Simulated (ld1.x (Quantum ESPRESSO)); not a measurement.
**Zinc: generating and testing a PAW potential**

Task: generate the file, and judge it by its errors in other configurations, its logarithmic derivatives, its ghosts and its cutoff.

The numbers are computed with ld1.x (Quantum ESPRESSO) 7.5 (LDA (PW92), scalar-relativistic, spin-unpolarised reference atom).

**1. Settings**

The settings as typed:

| Quantity | Value |
| --- | --- |
| element | zinc (Zn, Z = 30) |
| type | PAW |
| frozen core | [Ne] |
| valence charge | 20 |
| reference configuration | 3s2 3p6 3d10 4s2 4p0 |
| partial waves | 3s (bound): rcut 0.90, rcutus 1.05 bohr; 4s (bound): rcut 0.90, rcutus 1.05 bohr; 3p (bound): rcut 1.00, rcutus 1.30 bohr; 4p (bound, empty): rcut 1.00, rcutus 1.30 bohr; 3d (bound): rcut 1.10, rcutus 1.45 bohr; 3d channel at 4.6 Ry: rcut 1.10, rcutus 1.45 bohr |
| local potential | all-electron potential smoothed inside 0.80 bohr (lloc = -1) |
| core correction | Bessel-smoothed model core inside 0.90 bohr |
| augmentation charge | BG, radius 0.90 bohr |

The outer shells as boxes (Hund's rule for the drawing; the calculation is spin-unpolarised):

```
[Ne] core
3s [↑↓]
3p [↑↓][↑↓][↑↓]
3d [↑↓][↑↓][↑↓][↑↓][↑↓]
4s [↑↓]
4p [  ][  ][  ]
```

The nodes and maxima of the atom's own shells, from an earlier all-electron run, set the scale for the radii.

All-electron outer shells of the reference configuration (LDA (PW92), scalar-relativistic, ld1.x):

```csv
shell,level (eV),outermost node (bohr),outermost maximum (bohr)
2s,-1156.17,0.07,0.19
2p,-1003.45,–,0.15
3s,-128.63,0.28,0.59
3p,-83.26,0.25,0.59
3d,-10.42,–,0.56
4s,-6.22,0.85,2.09
4p,-1.23,0.92,3.04
```

**2. Generation**

Contents of Zn.in:

```
 &input
   title='Zn', zed=30., rel=1, dft='PW', iswitch=3,
   config='[Ar] 3d10 4s2 4p0',
   nld=3, rlderiv=1.60, eminld=-11.0, emaxld=5.0, deld=0.04
 /
 &inputp
   pseudotype=3, lpaw=.true., tm=.true., lloc=-1, rcloc=0.80,
   nlcc=.true., new_core_ps=.true., rcore=0.90,
   which_augfun='BG', rmatch_augfun=0.90,
   file_pseudopw='Zn.UPF', file_wfcaegen='ae.wfc', file_wfcncgen='nc.wfc', file_beta='beta', file_chi='chi', file_wfcusgen='us.wfc'
 /
6
3S  1  0   2.00   0.00  0.90  1.05  0.0
4S  2  0   2.00   0.00  0.90  1.05  0.0
3P  2  1   6.00   0.00  1.00  1.30  0.0
4P  3  1   0.00   0.00  1.00  1.30  0.0
3D  3  2  10.00   0.00  1.10  1.45  0.0
3D  3  2   0.00   4.60  1.10  1.45  0.0
 &test
   configts(1)='3s2 3p6 3d10 4s2 4p0'
 /
```

Launch:

```
ld1.x < Zn.in > Zn.out
```

The output, Zn.out (without the banner and most projector matrices):

```text
     Program LD1 v.7.5
     --------------------------- All-electron run ----------------------------

     Zn
     scalar relativistic calculation

     atomic number is 30.00
     dft =PW   lsd =0 sic =0 latt =0  beta=0.20 tr2=1.0E-14
     Exchange-correlation= PW
                           (   1   4   0   0   0   0   0)
     mesh =1201 r(mesh) =  99.36527 a.u. xmin = -7.00 dx = 0.01250
     1 Ry =  13.60569312 eV, c = 137.03599908

     n l     nl                  e(Ry)          e(Ha)          e(eV)
     1 0     1S 1( 2.00)      -698.7668      -349.3834     -9507.2061
     2 0     2S 1( 2.00)       -84.9771       -42.4885     -1156.1722
     2 1     2P 1( 6.00)       -73.7524       -36.8762     -1003.4524
     3 0     3S 1( 2.00)        -9.4539        -4.7270      -128.6270
     3 1     3P 1( 6.00)        -6.1197        -3.0599       -83.2634
     3 2     3D 1(10.00)        -0.7662        -0.3831       -10.4246
     4 0     4S 1( 2.00)        -0.4571        -0.2286        -6.2195
     4 1     4P 1( 0.00)        -0.0904        -0.0452        -1.2296

     final scf error:  5.8E-15 reached in  34 iterations

     Etot =   -3586.640087 Ry,   -1793.320044 Ha,  -48798.724372 eV

     Ekin =    3642.273398 Ry,    1821.136699 Ha,   49555.654122 eV
     Encl =   -8648.411760 Ry,   -4324.205880 Ha, -117667.636403 eV
     Eh   =    1557.030336 Ry,     778.515168 Ha,   21184.476938 eV
     Exc  =    -137.532062 Ry,     -68.766031 Ha,   -1871.219029 eV

     normalization and overlap integrals

     s(1S/1S) =  1.000000  <r> =   0.0504  <r2> =    0.0034  r(max) =   0.0329
     s(2S/2S) =  1.000000  <r> =   0.2266  <r2> =    0.0606  r(max) =   0.1894
     s(2P/2P) =  1.000000  <r> =   0.1985  <r2> =    0.0483  r(max) =   0.1513
     s(3S/3S) =  1.000000  <r> =   0.6823  <r2> =    0.5385  r(max) =   0.5908
     s(3P/3P) =  1.000000  <r> =   0.7141  <r2> =    0.6034  r(max) =   0.5908
     s(3D/3D) =  1.000000  <r> =   0.9119  <r2> =    1.1331  r(max) =   0.5620
     s(4S/4S) =  1.000000  <r> =   2.6304  <r2> =    8.1232  r(max) =   2.0882
     s(4P/4P) =  1.000000  <r> =   4.1512  <r2> =   21.1518  r(max) =   3.0383

     ------------------------ End of All-electron run ------------------------

     --------------------- Generating PAW atomic setup --------------------

      Generating local potential from pseudized AE potential:
      Matching radius rcloc =   0.8000

      Local pseudo, rcloc= 0.798 Estimated cut-off energy=    39.03 Ry

      Computing core charge for nlcc:

       r > 0.90 : true rho core
      Core charge pseudized with two Bessel functions
      Integrated core pseudo-charge :   0.03
      Wfc-us  3S rcutus= 1.050  Estimated cut-off energy=    48.16 Ry
      Wfc-us  4S rcutus= 1.050  Estimated cut-off energy=    96.02 Ry
      Wfc-us  3P rcutus= 1.315  Estimated cut-off energy=    49.49 Ry
      Wfc-us  4P rcutus= 1.315  Estimated cut-off energy=    93.71 Ry
      Wfc-us  3D rcutus= 1.453  Estimated cut-off energy=    55.42 Ry
      Wfc-us  3D rcutus= 1.453  Estimated cut-off energy=    49.36 Ry

     Required augmentation: BG   radius:    0.900000
     Message from routine us2paw:
     WARNING: using Bloechl style augmentation functions is not a good idea, as analytical overlap are not implemented in pwscf: use BESSEL or GAUSS instead.
     Message from routine us2paw:
     WARNING: using Bloechl style augmentation functions is not a good idea, as analytical overlap are not implemented in pwscf: use BESSEL or GAUSS instead.
     Message from routine us2paw:
     WARNING: using Bloechl style augmentation functions is not a good idea, as analytical overlap are not implemented in pwscf: use BESSEL or GAUSS instead.
     Message from routine us2paw:
     WARNING: using Bloechl style augmentation functions is not a good idea, as analytical overlap are not implemented in pwscf: use BESSEL or GAUSS instead.
     [... 1 repeated line left out ...]
     WARNING: using Bloechl style augmentation functions is not a good idea, as analytical overlap are not implemented in pwscf: use BESSEL or GAUSS instead.
     [... 1 repeated line left out ...]
     WARNING: using Bloechl style augmentation functions is not a good idea, as analytical overlap are not implemented in pwscf: use BESSEL or GAUSS instead.
     [... 1 repeated line left out ...]
     WARNING: using Bloechl style augmentation functions is not a good idea, as analytical overlap are not implemented in pwscf: use BESSEL or GAUSS instead.
     [... 1 repeated line left out ...]
     WARNING: using Bloechl style augmentation functions is not a good idea, as analytical overlap are not implemented in pwscf: use BESSEL or GAUSS instead.
     [... 1 repeated line left out ...]
     WARNING: using Bloechl style augmentation functions is not a good idea, as analytical overlap are not implemented in pwscf: use BESSEL or GAUSS instead.
     [... 1 repeated line left out ...]
     WARNING: using Bloechl style augmentation functions is not a good idea, as analytical overlap are not implemented in pwscf: use BESSEL or GAUSS instead.
     [... 1 repeated line left out ...]
     WARNING: using Bloechl style augmentation functions is not a good idea, as analytical overlap are not implemented in pwscf: use BESSEL or GAUSS instead.
     [... 1 repeated line left out ...]
     WARNING: using Bloechl style augmentation functions is not a good idea, as analytical overlap are not implemented in pwscf: use BESSEL or GAUSS instead.
     [... 1 repeated line left out ...]
     WARNING: using Bloechl style augmentation functions is not a good idea, as analytical overlap are not implemented in pwscf: use BESSEL or GAUSS instead.
     [... 1 repeated line left out ...]
     WARNING: using Bloechl style augmentation functions is not a good idea, as analytical overlap are not implemented in pwscf: use BESSEL or GAUSS instead.
     [... 1 repeated line left out ...]
     WARNING: using Bloechl style augmentation functions is not a good idea, as analytical overlap are not implemented in pwscf: use BESSEL or GAUSS instead.
     [... 1 repeated line left out ...]
     WARNING: using Bloechl style augmentation functions is not a good idea, as analytical overlap are not implemented in pwscf: use BESSEL or GAUSS instead.
     [... 1 repeated line left out ...]
     WARNING: using Bloechl style augmentation functions is not a good idea, as analytical overlap are not implemented in pwscf: use BESSEL or GAUSS instead.
     [... 1 repeated line left out ...]
     WARNING: using Bloechl style augmentation functions is not a good idea, as analytical overlap are not implemented in pwscf: use BESSEL or GAUSS instead.
     [... 1 repeated line left out ...]
     WARNING: using Bloechl style augmentation functions is not a good idea, as analytical overlap are not implemented in pwscf: use BESSEL or GAUSS instead.
     [... 1 repeated line left out ...]
     WARNING: using Bloechl style augmentation functions is not a good idea, as analytical overlap are not implemented in pwscf: use BESSEL or GAUSS instead.
     [... 1 repeated line left out ...]
     WARNING: using Bloechl style augmentation functions is not a good idea, as analytical overlap are not implemented in pwscf: use BESSEL or GAUSS instead.
     [... 1 repeated line left out ...]
     WARNING: using Bloechl style augmentation functions is not a good idea, as analytical overlap are not implemented in pwscf: use BESSEL or GAUSS instead.
     [... 1 repeated line left out ...]
     WARNING: using Bloechl style augmentation functions is not a good idea, as analytical overlap are not implemented in pwscf: use BESSEL or GAUSS instead.
     [... 1 repeated line left out ...]
     WARNING: using Bloechl style augmentation functions is not a good idea, as analytical overlap are not implemented in pwscf: use BESSEL or GAUSS instead.
     [... 1 repeated line left out ...]
     WARNING: using Bloechl style augmentation functions is not a good idea, as analytical overlap are not implemented in pwscf: use BESSEL or GAUSS instead.
     Gaussians generated with zeta:    37.345679

     Estimated PAW energy = -544.408046 Ryd

     The PAW screened D coefficients
    18.75074     6.54633     0.00000     0.00000     0.00000     0.00000
     6.54633     2.09767     0.00000     0.00000     0.00000     0.00000
     0.00000     0.00000    -2.61138     1.12904     0.00000     0.00000
     0.00000     0.00000     1.12904     0.37396     0.00000     0.00000
     0.00000     0.00000     0.00000     0.00000    -1.39365     0.16627
     0.00000     0.00000     0.00000     0.00000     0.16627     0.92178

     The PAW descreened D coefficients (US)
    -6.06068    -4.80739     0.00000     0.00000     0.00000     0.00000
    -4.80739    -2.29230     0.00000     0.00000     0.00000     0.00000
     0.00000     0.00000    40.27997    -4.96761     0.00000     0.00000
     0.00000     0.00000    -4.96761    -5.15166     0.00000     0.00000
     0.00000     0.00000     0.00000     0.00000    50.09660    28.32076
     0.00000     0.00000     0.00000     0.00000    28.32076    13.03595

     ------------------- End of pseudopotential generation -------------------

     [... the all-electron block is printed once more ...]


     Computing logarithmic derivative in   1.59611
     Computing logarithmic derivative in   1.59611
     Computing the partial wave expansion
     R is outside the sphere for l=    0 j= 0.00
     R is outside the sphere for l=    0 j= 0.00
     R is outside the sphere for l=    1 j= 0.00
     R is outside the sphere for l=    1 j= 0.00
     R is outside the sphere for l=    2 j= 0.00
     R is outside the sphere for l=    2 j= 0.00

     ---------------------- Testing the pseudopotential ----------------------

     Zn
     scalar relativistic calculation

     atomic number is 30.00   valence charge is 20.00
     dft = SLA  PW   NOGX NOGC   lsd =0 sic =0 latt =0  beta=0.20 tr2=1.0E-14
     mesh =1201 r(mesh) =  99.36527 xmin = -7.00 dx = 0.01250

     n l     nl             e AE (Ry)        e PS (Ry)    De AE-PS (Ry)
     1 0     3S   1( 2.00)       -9.45391       -9.45389       -0.00003
     2 1     3P   1( 6.00)       -6.11975       -6.11969       -0.00006
     3 2     3D   1(10.00)       -0.76619       -0.76614       -0.00005
     2 0     4S   1( 2.00)       -0.45713       -0.45712       -0.00001
     3 1     4P   1( 0.00)       -0.09037       -0.09037        0.00000

     eps = 5.5E-15  iter = 12

     Etot =   -3586.640087 Ry,   -1793.320044 Ha,  -48798.724372 eV
     Etotps =  -544.408008 Ry,    -272.204004 Ha,   -7407.048285 eV

     Ekin =     503.684001 Ry,     251.842000 Ha,    6852.969948 eV
     Encl =   -1313.176186 Ry,    -656.588093 Ha,  -17866.672201 eV
     Ehrt =     402.616562 Ry,     201.308281 Ha,    5477.877392 eV
     Ecxc =    -137.532385 Ry,     -68.766192 Ha,   -1871.223423 eV
     (Ecc =      -0.014494 Ry,      -0.007247 Ha,      -0.197196 eV)

     ---------------------- End of pseudopotential test ----------------------
```

Wall time 1.6 s (1 thread of Neoverse-V1, shared host). (Generation and the later configuration tests together.)

All-electron and pseudo partial waves u(r) = r·R(r), from the program's wave files:

```
r (bohr)    4s AE    4s PS
   0.072   0.0241  -0.1437
   0.145   0.1700  -0.2742
   0.217   0.1060  -0.3749
   0.290  -0.0421  -0.4400
   0.362  -0.1743  -0.4642
   0.435  -0.2562  -0.4500
   0.507  -0.2818  -0.4036
   0.580  -0.2622  -0.3326
   0.652  -0.2113  -0.2480
   0.725  -0.1399  -0.1557
   0.798  -0.0581  -0.0630
   0.870   0.0260   0.0253
   0.942   0.1091   0.1093
   1.015   0.1894   0.1894
   1.088   0.2638   0.2638
   1.160   0.3306   0.3306
   1.232   0.3903   0.3903
   1.305   0.4437   0.4437
   1.378   0.4901   0.4901
   1.450   0.5293   0.5293
   1.522   0.5624   0.5624
   1.595   0.5902   0.5902
   1.668   0.6129   0.6129
   1.740   0.6304   0.6304
   1.812   0.6437   0.6437
   1.885   0.6534   0.6534
```

**3. Testing the new file in other configurations**

Contents of Zn.test.in:

```
 &input
   title='Zn', zed=30., rel=1, dft='PW', iswitch=2,
   config='[Ar] 3d10 4s2 4p0'
 /
 &test
   file_pseudo='Zn.UPF', nconf=10,
   configts(1)='3s2 3p6 3d10 4s2 4p0',
   configts(2)='3s2 3p6 3d10 4s1 4p0',
   configts(3)='3s2 3p6 3d10 4s0 4p0',
   configts(4)='3s2 3p6 3d9 4s0 4p0',
   configts(5)='3s2 3p5 3d10 4s2 4p0',
   configts(6)='3s2 3p6 3d10 4s1 4p1',
   configts(7)='3s2 3p6 3d10 4s1.5 4p0',
   configts(8)='3s2 3p6 3d9 4s2 4p1',
   configts(9)='3s2 3p6 3d10 4s1 4p0', lsdts(9)=1,
   configts(10)='3s2 3p6 3d9 4s0 4p0', lsdts(10)=1
 /
```

Launch:

```
ld1.x < Zn.test.in > Zn.test.out
```

Zn.test.out, the pseudopotential blocks, each with the warnings that came before it:

```text
     ---------------------- Testing the pseudopotential ----------------------

     Zn
     scalar relativistic calculation

     atomic number is 30.00   valence charge is 20.00
     dft =SLA  PW   NOGX NOGC   lsd =0 sic =0 latt =0  beta=0.20 tr2=1.0E-14
     mesh =1201 r(mesh) =  99.36527 xmin = -7.00 dx = 0.01250

     n l     nl             e AE (Ry)        e PS (Ry)    De AE-PS (Ry)
     1 0     3S   1( 2.00)       -9.45391       -9.45389       -0.00003
     2 1     3P   1( 6.00)       -6.11975       -6.11969       -0.00006
     3 2     3D   1(10.00)       -0.76619       -0.76614       -0.00005
     2 0     4S   1( 2.00)       -0.45713       -0.45712       -0.00001
     3 1     4P   1( 0.00)       -0.09037       -0.09037        0.00000

     eps = 5.3E-15  iter = 12

     Etot =   -3586.640087 Ry,   -1793.320044 Ha,  -48798.724372 eV
     Etotps =  -544.408008 Ry,    -272.204004 Ha,   -7407.048285 eV

     Ekin =     503.684001 Ry,     251.842000 Ha,    6852.969948 eV
     Encl =   -1313.176186 Ry,    -656.588093 Ha,  -17866.672201 eV
     Ehrt =     402.616562 Ry,     201.308281 Ha,    5477.877392 eV
     Ecxc =    -137.532385 Ry,     -68.766192 Ha,   -1871.223423 eV
     (Ecc =      -0.014494 Ry,      -0.007247 Ha,      -0.197196 eV)

     ---------------------- End of pseudopotential test ----------------------

     ---------------------- Testing the pseudopotential ----------------------

     Zn
     [...]
     n l     nl             e AE (Ry)        e PS (Ry)    De AE-PS (Ry)
     1 0     3S   1( 2.00)      -10.17069      -10.16882       -0.00188
     2 1     3P   1( 6.00)       -6.83736       -6.83846        0.00110
     3 2     3D   1(10.00)       -1.47890       -1.48007        0.00117
     2 0     4S   1( 1.00)       -1.05408       -1.05356       -0.00053
     3 1     4P   1( 0.00)       -0.58749       -0.58694       -0.00055

     eps = 5.4E-15  iter = 26

     Etot =   -3585.891572 Ry,   -1792.945786 Ha,  -48788.540306 eV
     Etotps =  -543.659649 Ry,    -271.829824 Ha,   -7396.866347 eV
     dEtot_ae =       0.748515 Ry
     dEtot_ps =       0.748359 Ry,   Delta E=       0.000156 Ry

     [...]
     ---------------------- End of pseudopotential test ----------------------

     Warning: n=2, l=1 expected 0 nodes, found 1
     ---------------------- Testing the pseudopotential ----------------------

     Zn
     [...]
     n l     nl             e AE (Ry)        e PS (Ry)    De AE-PS (Ry)
     1 0     3S   1( 2.00)      -10.99570      -10.99215       -0.00354
     2 1     3P   1( 6.00)       -7.66308       -7.66503        0.00195
     3 2     3D   1(10.00)       -2.29510       -2.29724        0.00214
     2 0     4S   1( 0.00)       -1.70795       -1.70669       -0.00126
     3 1     4P   1( 0.00)       -1.15337       -1.15178       -0.00159

     eps = 2.8E-16  iter = 27

     Etot =   -3584.512505 Ry,   -1792.256252 Ha,  -48769.777135 eV
     Etotps =  -542.281325 Ry,    -271.140663 Ha,   -7378.113300 eV
     dEtot_ae =       2.127583 Ry
     dEtot_ps =       2.126682 Ry,   Delta E=       0.000900 Ry

     [...]
     ---------------------- End of pseudopotential test ----------------------
```

7 tests gave no usable energy difference (3s2 3p6 3d9 4s0 4p0; 3s2 3p5 3d10 4s2 4p0; 3s2 3p6 3d10 4s1 4p1; 3s2 3p6 3d10 4s1.5 4p0; others); the test run stopped with "negative rho".

Energies count from the reference configuration 3s2 3p6 3d10 4s2 4p0; the error is all-electron less pseudo. A star marks tests that logged a warning.

```tsv
valence configuration	charge	ΔE all-electron (eV)	error AE − PS (meV)
3s2 3p6 3d10 4s1 4p0	+1	10.184	+2.1
3s2 3p6 3d10 4s0 4p0 *	+2	28.947	+12
```

**4. Logarithmic derivatives**

Taken from the files of the generation run. The phase is arctan(r·u′/u) with u = r·R, unwrapped, with energies in Ry. A pole is an energy at which the radial function vanishes at the test radius. The pseudo phase is shifted by a multiple of π to meet the all-electron one at the reference energy. Levels narrower than the energy grid can be missing from the poles. Left out: p, where the overlap operator is not positive , so their phases aren't trusted. The last column is the largest difference on the grid between −1 and +1 Ry.

```tsv
channel	radius (bohr)	reference (Ry)	poles AE	poles PS	window around the reference with phases within 0.05 rad (Ry)	largest difference near zero (rad)
s	1.60	-0.46	-9.30	-9.30	the whole range	0.000
d	1.60	-0.77	-0.12	-0.12	the whole range	0.001
```

Phases (rad) along the scan:

```
E (Ry)    d AE    d PS    s AE    s PS
-11.00   1.385   1.385   1.326   1.326
-10.52   1.381   1.380   1.298   1.298
-10.04   1.376   1.376   1.219   1.219
 -9.56   1.372   1.371  -0.664  -0.664
 -9.08   1.367   1.366  -1.667  -1.667
 -8.60   1.361   1.360  -1.734  -1.734
 -8.12   1.355   1.354  -1.763  -1.763
 -7.64   1.348   1.348  -1.782  -1.782
 -7.16   1.341   1.340  -1.798  -1.798
 -6.68   1.333   1.332  -1.812  -1.812
 -6.20   1.323   1.323  -1.827  -1.827
 -5.72   1.313   1.312  -1.842  -1.842
 -5.24   1.301   1.300  -1.858  -1.858
 -4.76   1.286   1.285  -1.877  -1.877
 -4.28   1.269   1.268  -1.897  -1.897
 -3.80   1.247   1.246  -1.921  -1.921
 -3.32   1.218   1.217  -1.950  -1.950
 -2.84   1.178   1.176  -1.984  -1.984
 -2.36   1.114   1.113  -2.026  -2.026
 -1.88   0.994   0.992  -2.080  -2.080
 -1.40   0.660   0.658  -2.151  -2.151
 -0.92  -0.607  -0.608  -2.247  -2.247
 -0.44  -1.407  -1.407  -2.382  -2.382
  0.04  -1.621  -1.622  -2.579  -2.579
  0.52  -1.723  -1.724  -2.863  -2.863
  1.00  -1.791  -1.792  -3.229  -3.229
  1.48  -1.849  -1.850  -3.603  -3.603
  1.96  -1.906  -1.907  -3.902  -3.902
  2.44  -1.969  -1.970  -4.112  -4.112
  2.92  -2.045  -2.046  -4.256  -4.255
  3.40  -2.145  -2.145  -4.357  -4.357
  3.88  -2.283  -2.284  -4.432  -4.432
  4.36  -2.489  -2.489  -4.489  -4.489
  4.84  -2.796  -2.797  -4.534  -4.534
```

**5. Cutoff and ghost test in a Bessel basis**

A separate test, outside the generator: the pseudo-atom's Hamiltonian at the reference potential is diagonalised in spherical Bessel functions j_l(qr) that vanish at 20 bohr, with q² up to the cutoff.

No cutoffs are read. The overlap operator is not positive in p (lowest eigenvalue -1.298), so the test is not defined there. The ghost test is not conclusive.

**6. Outcome**

```
                                                quantity                                                                              value
                                                 cutoffs                                                                     not determined
                                            bound ghosts                                                                     not determined
                            largest test error (AE − PS)  +12 meV, for 3s2 3p6 3d10 4s0 4p0 (this test logged a warning) (7 tests unsolved)
largest phase difference near zero energy, channels read                                                                          0.001 rad
         lowest eigenvalue of the overlap (Bessel basis)                                                                         -1.298 (p)
```

In words: The overlap operator is not positive definite in p, so a plane-wave run would break down once the basis is large enough. The worst unpolarised test, 3s2 3p6 3d10 4s0 4p0, is off by 12 meV on 28.9 eV; by total energies transferability rates as good where solved. The test run broke off, so later configurations gave nothing; the verdict rests on few tests. No cutoffs are read. Ghosts could not be judged. Near zero energy the phases of the channels with partial waves that could be evaluated agree within 0.001 rad. These are tests on the free atom; a crystal test is still owed.
